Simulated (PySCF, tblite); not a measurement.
# C₄H₁₀GeO₂Se: geometry, infrared bands and NMR shifts

Wanted: the infrared bands and NMR shifts of C₄H₁₀GeO₂Se (`CO[C@H](C=O)[Se][GeH2][CH3]`), by calculation.

Programs: tblite 0.8.0 and PySCF 2.14.0, with density-fitted response routines of our own. Each step states its level of theory. These are calculated values for one molecule in the gas phase, unless marked as measured. Atoms count from 0, in the outputs and in this text.

**1. The starting structure**

18 atoms, charge 0, multiplicity 1; geometry from: force field or distance geometry start.

Bonds of the start (Å): C0–O1 1.38, O1–C2 1.41, C2–C3 1.50, C3–O4 1.21, C2–Se5 1.93, Se5–Ge6 2.36, Ge6–C7 1.94, C0–H8 1.13, C0–H9 1.12, C0–H10 1.10, C2–H11 1.12, C3–H12 1.09, Ge6–H13 1.55, Ge6–H14 1.54, C7–H15 1.11, C7–H16 1.11, C7–H17 1.09.

**2. Optimising the geometry with GFN2-xTB**

Job settings and geometry (Å):

```
{"job": {"kind": "relax", "xc": "GFN2-xTB", "basis": "xTB"}, "charge": 0, "multiplicity": 1}
C     -3.397900    -1.002500    -0.033800
O     -2.241700    -0.615000    -0.680200
C     -1.292100    -0.052700     0.200700
C     -0.941300     1.312800    -0.316200
O     -1.486400     1.680300    -1.330400
Se     0.335100    -1.082700     0.220900
Ge     2.102300     0.487800     0.198400
C      3.809500    -0.396400     0.487900
H     -4.058700    -1.441800    -0.838500
H     -3.974600    -0.115600     0.347300
H     -3.260700    -1.752700     0.756300
H     -1.705500    -0.023100     1.240400
H     -0.224900     1.913000     0.247500
H      2.074500     1.175200    -1.186400
H      1.891200     1.540100     1.304900
H      3.700000    -1.451100     0.163700
H      4.547800     0.163700    -0.121800
H      4.114700    -0.333100     1.533400
```

Run with:

```
OMP_NUM_THREADS=1 python probes_run.py task.json out
```

This one command runs all jobs of the session in turn.

Standard output:

```text
step      E/eV     max force
  0    -730.80661    2.191
  1    -730.95638    2.150
  2    -731.01516    1.268
  3    -731.05809    0.566
  4    -731.09036    0.469
  5    -731.10166    0.328
  6    -731.11354    0.268
  7    -731.12190    0.258
  8    -731.13236    0.254
  9    -731.14009    0.198
 10    -731.14498    0.143
 11    -731.14729    0.127
 12    -731.14888    0.114
 13    -731.15040    0.089
 14    -731.15162    0.070
 15    -731.15254    0.071
 16    -731.15336    0.071
 17    -731.15424    0.085
 18    -731.15524    0.109
 19    -731.15640    0.102
 20    -731.15780    0.102
 21    -731.15941    0.093
 22    -731.16096    0.084
 23    -731.16229    0.095
 24    -731.16356    0.096
 25    -731.16497    0.113
 26    -731.16652    0.130
 27    -731.16802    0.108
 28    -731.16933    0.098
 29    -731.17050    0.081
 30    -731.17176    0.079
 31    -731.17318    0.089
 32    -731.17465    0.111
 33    -731.17604    0.104
 34    -731.17730    0.083
 35    -731.17844    0.104
 36    -731.17943    0.181
 37    -731.18088    0.117
 38    -731.18272    0.114
 39    -731.18553    0.121
 40    -731.18698    0.097
 41    -731.18894    0.091
 42    -731.19048    0.096
 43    -731.19274    0.128
 44    -731.19553    0.180
 45    -731.19798    0.247
 46    -731.20067    0.269
 47    -731.20379    0.104
 48    -731.20693    0.103
 49    -731.20942    0.131
 50    -731.21286    0.135
 51    -731.21576    0.166
 52    -731.21987    0.179
 53    -731.22499    0.193
 54    -731.22995    0.342
 55    -731.23016    0.335
 56    -731.23704    0.140
 57    -731.23958    0.085
 58    -731.24279    0.097
 59    -731.24489    0.119
 60    -731.24838    0.153
 61    -731.25227    0.145
 62    -731.25683    0.144
 63    -731.26065    0.226
 64    -731.26345    0.205
 65    -731.26550    0.192
 66    -731.26769    0.099
 67    -731.26981    0.098
 68    -731.27133    0.116
 69    -731.27382    0.170
 70    -731.27691    0.145
 71    -731.28094    0.169
 72    -731.28530    0.187
 73    -731.28908    0.158
 74    -731.29169    0.120
 75    -731.29339    0.100
 76    -731.29480    0.121
 77    -731.29639    0.131
 78    -731.29815    0.160
 79    -731.29989    0.131
 80    -731.30144    0.112
 81    -731.30276    0.105
 82    -731.30423    0.090
 83    -731.30582    0.083
 84    -731.30728    0.094
 85    -731.30815    0.078
 86    -731.30926    0.080
 87    -731.31055    0.086
 88    -731.31242    0.107
 89    -731.31483    0.131
 90    -731.31773    0.115
 91    -731.32066    0.125
 92    -731.32319    0.095
 93    -731.32433    0.127
 94    -731.32569    0.096
 95    -731.32651    0.092
 96    -731.32867    0.076
 97    -731.32933    0.083
 98    -731.33016    0.082
 99    -731.33059    0.075
100    -731.33114    0.067
101    -731.33176    0.067
102    -731.33265    0.067
103    -731.33378    0.078
104    -731.33510    0.074
105    -731.33662    0.093
106    -731.33851    0.123
107    -731.34074    0.114
108    -731.34344    0.125
109    -731.34558    0.113
110    -731.34748    0.175
111    -731.34834    0.167
112    -731.35003    0.097
113    -731.35143    0.101
114    -731.35404    0.200
115    -731.35883    0.141
116    -731.36605    0.257
117    -731.37408    0.499
118    -731.38729    0.377
119    -731.40437    0.505
120    -731.41380    0.566
121    -731.43589    0.329
122    -731.44474    0.374
123    -731.47536    0.417
124    -731.50423    0.397
125    -731.52116    0.561
126    -731.52589    0.871
127    -731.54286    0.373
128    -731.54961    0.310
129    -731.56012    0.242
130    -731.56719    0.181
131    -731.57131    0.173
132    -731.57455    0.206
133    -731.57726    0.193
134    -731.58049    0.125
135    -731.58425    0.164
136    -731.58766    0.167
137    -731.59146    0.171
138    -731.59381    0.111
139    -731.59586    0.103
140    -731.59770    0.149
141    -731.59964    0.180
142    -731.60179    0.201
143    -731.60417    0.170
144    -731.60639    0.106
145    -731.60811    0.090
146    -731.60956    0.085
147    -731.61111    0.086
148    -731.61317    0.090
149    -731.61502    0.111
150    -731.61716    0.108
151    -731.61941    0.129
152    -731.62089    0.115
153    -731.62238    0.169
154    -731.62401    0.061
155    -731.62481    0.070
156    -731.62576    0.084
157    -731.62622    0.075
158    -731.62689    0.060
159    -731.62757    0.059
160    -731.62839    0.063
161    -731.62906    0.061
162    -731.62956    0.061
163    -731.62993    0.043
164    -731.63028    0.053
165    -731.63065    0.058
166    -731.63097    0.047
167    -731.63127    0.048
168    -731.63151    0.040
169    -731.63192    0.046
170    -731.63235    0.045
171    -731.63283    0.052
172    -731.63330    0.051
173    -731.63366    0.051
174    -731.63384    0.027
175    -731.63394    0.020
176    -731.63401    0.023
177    -731.63411    0.024
178    -731.63424    0.036
179    -731.63440    0.041
180    -731.63457    0.034
181    -731.63473    0.035
182    -731.63493    0.034
183    -731.63525    0.042
184    -731.63579    0.065
185    -731.63666    0.075
186    -731.63784    0.078
187    -731.63923    0.080
188    -731.64043    0.065
189    -731.63655    0.350
190    -731.64161    0.059
191    -731.64216    0.052
192    -731.64156    0.297
193    -731.64419    0.053
194    -731.64506    0.060
195    -731.63424    0.591
196    -731.64671    0.058
197    -731.64778    0.054
198    -731.64007    0.594
199    -731.64991    0.049
200    -731.65105    0.049
201    -731.64894    0.376
202    -731.65281    0.056
203    -731.65348    0.070
204    -731.65409    0.160
205    -731.65465    0.075
206    -731.65493    0.044
207    -731.65521    0.031
208    -731.65528    0.027
209    -731.65538    0.034
210    -731.65554    0.063
211    -731.65569    0.054
212    -731.65587    0.043
213    -731.65607    0.042
214    -731.65634    0.051
215    -731.65664    0.046
216    -731.65687    0.029
217    -731.65695    0.036
218    -731.65709    0.057
219    -731.65722    0.026
220    -731.65735    0.013
221    -731.65744    0.022
222    -731.65752    0.025
223    -731.65758    0.016
224    -731.65764    0.030
225    -731.65772    0.027
226    -731.65781    0.032
227    -731.65791    0.021
228    -731.65799    0.018
229    -731.65806    0.017
230    -731.65813    0.015
231    -731.65818    0.018
232    -731.65822    0.018
233    -731.65828    0.023
234    -731.65835    0.028
235    -731.65844    0.028
236    -731.65852    0.024
237    -731.65860    0.027
238    -731.65869    0.019
239    -731.65877    0.018
240    -731.65883    0.017
241    -731.65887    0.016
242    -731.65889    0.012
243    -731.65890    0.008
```

Step by step: (not every step is listed)

| step | energy from step 0 (eV) | largest force (eV/Å) |
| --- | --- | --- |
| 0 | 0.0000 | 2.1905 |
| 1 | -0.1498 | 2.1497 |
| 2 | -0.2086 | 1.2684 |
| 3 | -0.2515 | 0.5656 |
| 4 | -0.2838 | 0.4693 |
| 5 | -0.2951 | 0.3279 |
| 6 | -0.3069 | 0.2681 |
| 7 | -0.3153 | 0.2580 |
| 8 | -0.3257 | 0.2535 |
| 31 | -0.3666 | 0.0890 |
| 54 | -0.4233 | 0.3416 |
| 77 | -0.4898 | 0.1313 |
| 100 | -0.5245 | 0.0667 |
| 123 | -0.6688 | 0.4173 |
| 146 | -0.8030 | 0.0848 |
| 169 | -0.8253 | 0.0457 |
| 192 | -0.8350 | 0.2971 |
| 215 | -0.8500 | 0.0457 |
| 238 | -0.8521 | 0.0187 |
| 239 | -0.8522 | 0.0181 |
| 240 | -0.8522 | 0.0168 |
| 241 | -0.8523 | 0.0157 |
| 242 | -0.8523 | 0.0124 |
| 243 | -0.8523 | 0.0084 |

Close pairs (by a distance rule), those that changed most:

| bond | before (Å) | after (Å) | change (Å) |
| --- | --- | --- | --- |
| C2–Se5 | 1.926 | 2.041 | +0.115 |
| O1–C2 | 1.412 | 1.363 | -0.049 |
| Ge6–H13 | 1.546 | 1.500 | -0.046 |
| C0–H8 | 1.130 | 1.087 | -0.043 |
| Ge6–H14 | 1.542 | 1.504 | -0.038 |
| Ge6–C7 | 1.944 | 1.979 | +0.035 |
| C0–H9 | 1.124 | 1.095 | -0.029 |
| C0–O1 | 1.380 | 1.409 | +0.029 |

The next job starts from the end point, and lists it.

**3. Harmonic vibrations with GFN2-xTB**

Job settings and geometry (Å):

```
{"job": {"kind": "ir", "xc": "GFN2-xTB", "basis": "xTB"}, "charge": 0, "multiplicity": 1}
C     -2.240427    -1.365315    -0.298765
O     -1.675938    -0.104135    -0.576999
C     -1.554951     0.708513     0.511116
C     -1.049507     2.071855     0.209384
O     -0.309209     2.341237    -0.702770
Se     0.045998     0.183169     1.663541
Ge     1.583387     0.326114    -0.147181
C      3.071224    -0.873913     0.366233
H     -2.261172    -1.910298    -1.239287
H     -3.256810    -1.260130     0.094934
H     -1.629291    -1.909854     0.430992
H     -2.422116     0.694134     1.182488
H     -1.351413     2.821183     0.962958
H      0.904864    -0.146279    -1.399154
H      2.055455     1.748906    -0.263470
H      2.733378    -1.905033     0.429204
H      3.872715    -0.821186    -0.364641
H      3.475055    -0.592650     1.335479
```

Standard output:

```text
mode    cm-1     km/mol
  1      55.4      2.64
  2      82.1      0.85
  3     103.3      0.35
  4     113.8      2.18
  5     118.5      3.66
  6     129.4     12.67
  7     149.6      2.62
  8     162.1      0.62
  9     202.2      4.50
 10     236.6     15.46
 11     249.1     35.92
 12     299.3     14.63
 13     391.5      3.44
 14     412.1     29.68
 15     501.2     16.87
 16     570.6     47.78
 17     591.6     10.02
 18     638.0    246.66
 19     717.1     39.41
 20     768.5    269.09
 21     805.4     84.86
 22     812.5     94.36
 23     875.9     12.01
 24     939.6     37.30
 25    1021.6     39.04
 26    1063.1    119.69
 27    1128.4     11.27
 28    1136.5     23.01
 29    1184.5     95.72
 30    1301.8     48.99
 31    1325.6      7.76
 32    1349.9     12.84
 33    1401.6      5.86
 34    1455.8      0.22
 35    1456.3      0.67
 36    1458.7      9.00
 37    1469.3      3.63
 38    1713.7    364.06
 39    1938.0    154.13
 40    2012.0    382.34
 41    2785.4     75.53
 42    2883.7     30.57
 43    2914.9     25.97
 44    2940.6     33.85
 45    3016.8     21.01
 46    3018.2     18.21
 47    3026.0     20.12
 48    3042.7      6.55
```

The strongest bands and the atoms that carry them (share of the mass-weighted mode):

| cm⁻¹ | km/mol | atoms |
| --- | --- | --- |
| 638 | 246.7 | H14 60 %, H13 25 % |
| 768 | 269.1 | H16 29 %, H14 18 %, H13 17 %, H17 13 % |
| 812 | 94.4 | H14 37 %, H15 24 %, C7 11 %, H16 11 % |
| 1063 | 119.7 | H11 28 %, O1 28 %, C0 24 % |
| 1184 | 95.7 | O1 31 %, C2 27 %, H8 10 % |
| 1714 | 364.1 | C3 59 %, O4 39 % |
| 1938 | 154.1 | H14 66 %, H13 33 % |
| 2012 | 382.3 | H13 66 %, H14 32 % |

**4. NMR shieldings: PBE0/pcSseg-1**

Same as in step 3 but for these lines:

```diff
@@ -1,2 +1,2 @@
-{"job": {"kind": "ir", "xc": "GFN2-xTB", "basis": "xTB"}, "charge": 0, "multiplicity": 1}
+{"job": {"kind": "nmr", "xc": "PBE0", "basis": "pcSseg-1"}, "charge": 0, "multiplicity": 1}
 C     -2.240427    -1.365315    -0.298765
```

Method: GIAO PBE0/pcSseg-1 NMR shielding, non-relativistic, gas phase.

Standard output:

```text
coarse grid: 70552 points
cycle   1  E = -4785.8123841139  dE = -6.598e-01  |g| = 1.413e+00  |ddm| = 3.998e+00
cycle   2  E = -4785.1720434735  dE =  6.403e-01  |g| = 2.201e+00  |ddm| = 2.939e+00
cycle   3  E = -4785.9734002969  dE = -8.014e-01  |g| = 5.635e-01  |ddm| = 2.603e+00
cycle   4  E = -4786.0304225818  dE = -5.702e-02  |g| = 1.458e-01  |ddm| = 5.109e-01
cycle   5  E = -4786.0330696047  dE = -2.647e-03  |g| = 4.126e-02  |ddm| = 1.286e-01
cycle   6  E = -4786.0332912933  dE = -2.217e-04  |g| = 1.269e-02  |ddm| = 3.700e-02
cycle   7  E = -4786.0333150685  dE = -2.378e-05  |g| = 3.600e-03  |ddm| = 1.104e-02
cycle   8  E = -4786.0333169478  dE = -1.879e-06  |g| = 9.372e-04  |ddm| = 3.466e-03
final grid: 147080 points
cycle   9  E = -4786.0333238685  dE =  2.526e-07  |g| = 1.677e-03  |ddm| = 3.178e-03
cycle  10  E = -4786.0333223594  dE =  1.509e-06  |g| = 3.276e-03  |ddm| = 3.641e-03
cycle  11  E = -4786.0333244113  dE = -2.052e-06  |g| = 2.325e-04  |ddm| = 2.439e-03
cycle  12  E = -4786.0333244229  dE = -1.160e-08  |g| = 4.034e-05  |ddm| = 2.703e-04
cycle  13  E = -4786.0333244232  dE = -3.138e-10  |g| = 1.011e-05  |ddm| = 4.592e-05
converged SCF energy = -4786.0333244232

GIAO shielding tensors (ppm)
atom      isotropic    diamagn.    paramagn.     s11        s22        s33       span
  0 C      128.536     245.548    -117.012     95.961    105.487    184.159     88.198
  1 O      283.308     399.486    -116.178    235.768    290.250    323.906     88.138
  2 C       91.979     252.555    -160.576     38.951     93.534    143.450    104.499
  3 C        9.023     246.701    -237.679    -93.372     25.393     95.047    188.419
  4 O     -206.743     403.086    -609.829   -701.717   -303.795    385.283   1087.000
  5 Se    1766.215    3003.554   -1237.339   1078.697   1749.494   2470.455   1391.757
  6 Ge    1431.697    2756.524   -1324.827   1324.775   1458.213   1512.102    187.327
  7 C      191.729     250.478     -58.750    187.514    191.068    196.604      9.090
  8 H       27.824      29.255      -1.431     23.721     25.120     34.630     10.909
  9 H       28.521      28.370       0.152     24.398     25.423     35.743     11.345
 10 H       27.525      31.017      -3.492     22.929     27.415     32.231      9.302
 11 H       26.732      32.951      -6.219     19.819     26.692     33.685     13.866
 12 H       22.708      28.112      -5.404     19.485     21.004     27.636      8.151
 13 H       26.687      30.606      -3.918     18.936     24.004     37.123     18.187
 14 H       27.200      29.884      -2.684     19.896     22.780     38.925     19.028
 15 H       31.287      30.763       0.524     25.314     29.471     39.075     13.762
 16 H       31.367      28.119       3.249     25.692     27.531     40.879     15.187
 17 H       31.294      29.149       2.144     25.446     29.299     39.136     13.691
```

It took 1.8 min on 1 thread of Arm Neoverse N1, shared host; peak memory 1.1 GiB.

The references, computed at this level on geometries of the same kind, shield at (ppm): 1H TMS 31.72, 13C TMS 186.9, 17O H2O 336.1, 77Se Me2Se 1758, 73Ge GeMe4 1331. Their shielding less the atom's gives the shift. The references are single molecules in the gas phase, so shifts against H2O, NH3, PH3, H3PO4 or CFCl3 are not on the usual liquid scales and can be off by tens of ppm. Atoms listed in one row are averaged.

| atoms | environment | σ (ppm) | δ (ppm) |
| --- | --- | --- | --- |
| C3 | aldehyde carbonyl carbon | 9.0 | 177.9 |
| C2 | sp3 CH bonded to O and Se, α to a carbonyl | 92.0 | 94.9 |
| C0 | methyl carbon bonded to O | 128.5 | 58.4 |
| C7 | methyl carbon bonded to Ge | 191.7 | -4.8 |
| H12 | hydrogen on an aldehyde carbonyl carbon | 22.71 | 9.01 |
| H13 | hydrogen on a germanium bonded to C, Se | 26.69 | 5.03 |
| H11 | hydrogen on an sp3 CH bonded to O and Se, α to a carbonyl | 26.73 | 4.98 |
| H14 | hydrogen on a germanium bonded to C, Se | 27.20 | 4.52 |
| H8, H9, H10 | hydrogen on a methyl carbon bonded to O | 27.96 | 3.76 |
| H15, H16, H17 | hydrogen on a methyl carbon bonded to Ge | 31.32 | 0.40 |
| O4 | aldehyde oxygen | -206.7 | 542.8 |
| O1 | ether oxygen | 283.3 | 52.8 |
| Se5 | selenium bonded to C, Ge | 1766 | -8 |
| Ge6 | germanium bonded to C, Se, 2 H | 1432 | -101 |

Charges from the same density, by scheme (e):

| atoms | Mulliken | IAO | Hirshfeld | ESP fit |
| --- | --- | --- | --- | --- |
| C0 | -0.03 | -0.21 | -0.04 | -0.12 |
| O1 | -0.44 | -0.34 | -0.11 | -0.25 |
| C2 | -0.04 | -0.03 | 0.03 | 0.08 |
| C3 | 0.33 | 0.23 | 0.10 | 0.29 |
| O4 | -0.37 | -0.40 | -0.21 | -0.40 |
| Se5 | -0.35 | -0.15 | -0.07 | -0.31 |
| Ge6 | 0.38 | 0.56 | 0.30 | 0.56 |
| C7 | -0.54 | -0.68 | -0.21 | -0.55 |

Mayer bond orders: C0–O1 0.91, O1–C2 0.97, C2–C3 0.92, C3–O4 1.94, C2–Se5 0.94, Se5–Ge6 0.84, Ge6–C7 0.99.

**5. Summary of results**

| quantity | value |
| --- | --- |
| strongest single infrared mode (GFN2-xTB) | 2012 cm⁻¹, 382 km/mol |
| zero-point energy (GFN2-xTB) | 80.0 kcal/mol |
| 13C shifts against TMS (PBE0/pcSseg-1) | 177.9, 94.9, 58.4, -4.8 ppm |
| 1H shifts against TMS (PBE0/pcSseg-1, means over atoms taken as alike) | 9.01, 5.03, 4.98, 4.52, 3.76, 0.40 ppm |
| 17O shifts against H2O (PBE0/pcSseg-1) | 542.8, 52.8 ppm |
| 77Se shifts against Me2Se (PBE0/pcSseg-1) | -8 ppm |
| 73Ge shifts against GeMe4 (PBE0/pcSseg-1) | -101 ppm |

**Reading.** Relaxing lowered the energy by 0.852 eV in 243 steps; the close pair that moved most is C2–Se5, from 1.926 to 2.041 Å. All 48 modes are real, so the xTB geometry is a minimum. The strongest single mode, at 2012 cm⁻¹, moves mainly H13. GFN2-xTB is a fitted tight-binding method: band positions and strengths are rough. Its intensities can rank the bands wrongly. C3 (aldehyde carbonyl carbon) lies farthest downfield among carbon, at 177.9 ppm; the double bond to the heteroatom, with no lone-pair donor beside it, deshields it most. H12 (hydrogen on an aldehyde carbonyl carbon) lies farthest downfield among hydrogen, at 9.01 ppm; the formyl region, downfield of aromatic protons. At PBE0/pcSseg-1: The largest span, 1392 ppm, is at Se5, where the paramagnetic term is -1237 ppm. Spin-orbit coupling is left out, which matters for shieldings and couplings at and beside the heavy atoms.
